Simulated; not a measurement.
# W2N: the cost of one run

Method: DFT PBE+D3(BJ), scalar-relativistic, plane waves, PAW.

18 further runs of the same task are left out: 18 set aside as unsound or not needed. Runs told in other sessions of the task aren't counted.

## (1) The structure to begin with

The structure is trigonal, space group P-3m1 (No. 164). Conventional cell: a = 2.875 Å, b = 2.875 Å, c = 30.000 Å, α = 90.00°, β = 90.00°, γ = 120.00°. W (site symmetry 3m) has 3 N at 2.14 Å in its first shell of neighbours. N (site symmetry -3m) is surrounded by 6 W at 2.14 Å.

As a file:

```
W N
1.0
     2.87500    0.00000    0.00000
    -1.43750    2.48982    0.00000
     0.00000    0.00000   30.00000
W N
2 1
Cartesian
  0.0000 1.6599 16.3465
  1.4375 0.8299 13.6535
  0.0000 0.0000 15.0000
```

This is the geometry of the first run shown, built on a cell relaxed beforehand with the same method.

## (2) Plan of the line

Atoms count from 1 in the order of the input.

The lattice constant and the thickness of a sheet are varied, nothing relaxed.

First coordinate, lattice constant a of the sheet (both vectors scaled alike): 7 values from 2.598 to 2.930 Å. Second coordinate, thickness: height of W1 above W2, all heights scaled alike: 7 values from 2.693 to 3.148 Å.

Nothing else is relaxed. Points are written as (first, second).

## (3) Grid point (2.875 Å, 2.693 Å)

Along c the cell is not periodic, so the sheet has no images above or below.

input.yaml

```yaml
crystal:
  lattice:
    - [2.875, 0.0, 0.0]
    - [-1.4375, 2.4898230359, 0.0]
    - [0.0, 0.0, 30.0]
  atoms:
    - { symbol: W, position: [0.3333333333, 0.6666666667, 0.5448833333] }
    - { symbol: W, position: [0.6666666667, 0.3333333333, 0.4551166667] }
    - { symbol: "N", position: [0.0, 0.0, 0.5] }
  periodic: [true, true, false]
basis:
  ecutwfc: 420
kpoints:
  mp_grid: { grid: [18, 18, 1] }
hamiltonian:
  xc: pbe
  pseudopotentials: { kind: paw, paw: { folder: soft_1 } }
  dispersion: d3bj
scf:
  occupations: { method: gaussian, width: 0.1 }
output:
  forces: true
  stress: true
  eigenvalues: true
```

Launch:

```
dft run input.yaml --threads 1 --pin off --max-ram 3072MiB --backend cpu --events-out ev --progress --plain --runs-dir out
```

**Question.** How long does this run take on 1 thread of Arm Neoverse V2, shared host, and how much memory does it need?

About 9.3 s, with a peak of 0.46 GiB.
